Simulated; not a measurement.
Working through a rigid scan of one bond length of Br2In, SMILES [Br][In][Br]

With the program, Python API.

The cells in order, each with its output:

**Cell 1**
```python
import dft as az
import numpy as np
```

**Cell 2**
```python
GEOMETRY = """
Br    0.39890    2.02980    0.43020
In   -0.97340    0.02440   -0.52710
Br    0.56350   -2.11910    0.08370
"""

system = az.Crystal.molecule()
for line in GEOMETRY.strip().splitlines():
    symbol, *xyz = line.split()
    system = system.atom(symbol, [float(v) for v in xyz])
```

**Cell 3**
```python
symbols = [site.symbol for site in system.cartesian_sites]
start = np.array([site.position_ang for site in system.cartesian_sites])
axis = (start[0] - start[1]) / np.linalg.norm(start[0] - start[1])
moving = [0]
lengths, energies = [2.298, 2.403, 2.507, 2.612, 2.716, 2.821, 2.925, 3.082], []
for length in lengths:
    xyz = start.copy()
    xyz[moving] += (length - np.linalg.norm(start[0] - start[1])) * axis
    point = az.Crystal.molecule()
    for symbol, place in zip(symbols, xyz):
        point = point.atom(symbol, place.tolist())
    job = (
        point.calculation()
        .basis(gaussian="def2-SVP")
        .functional("r2scan", dispersion="d4")
        .spin("collinear", total=1)
    )
    summary = job.run(threads=1, pin="off").report
    energies.append(summary["free_energy_ev"])
    print(f"r = {length:6.3f} A  E = {energies[-1]:.5f} eV  <S^2> = {abs(summary['mean_field']['state']['spin_squared']):.3f}")
```
Output:
```text
r =  2.298 A  E = -145253.11043 eV  <S^2> = 0.755
r =  2.403 A  E = -145253.36655 eV  <S^2> = 0.755
r =  2.507 A  E = -145253.45322 eV  <S^2> = 0.755
r =  2.612 A  E = -145253.43004 eV  <S^2> = 0.756
r =  2.716 A  E = -145253.33833 eV  <S^2> = 0.756
r =  2.821 A  E = -145253.20607 eV  <S^2> = 0.757
r =  2.925 A  E = -145253.05696 eV  <S^2> = 0.758
r =  3.082 A  E = -145252.82926 eV  <S^2> = 0.759
```

**Cell 4**
```python
# quartic fit about the minimum
fit = np.polynomial.Polynomial.fit(lengths, np.array(energies) - min(energies), 4).convert()
roots = [r.real for r in fit.deriv().roots() if abs(r.imag) < 1e-9 and fit.deriv(2)(r.real) > 0]
r_e = min(roots, key=lambda r: abs(r - lengths[int(np.argmin(energies))]))
print(f"minimum of the fit at {r_e:.4f} A, force constant {fit.deriv(2)(r_e):.2f} eV/A^2")
```
Output:
```text
minimum of the fit at 2.5320 A, force constant 9.22 eV/A^2
```

Reading the output:
- Total energies depend on the basis set; only differences at equal settings carry meaning.
- The rest of the molecule is held rigid at a force-field or estimated start geometry, and the basis set is modest; single-reference methods fail as a bond breaks.
- def2 sets replace the cores of elements past krypton by effective core potentials.
- The run takes the species as open-shell (spin multiplicity 2), which needn't be its ground state.
- Spin-orbit coupling of the heavy open-shell atom is left out.
- It ran for 6.6 min on 1 thread of Arm Neoverse V2, on a shared host, peak memory 0.32 GiB.
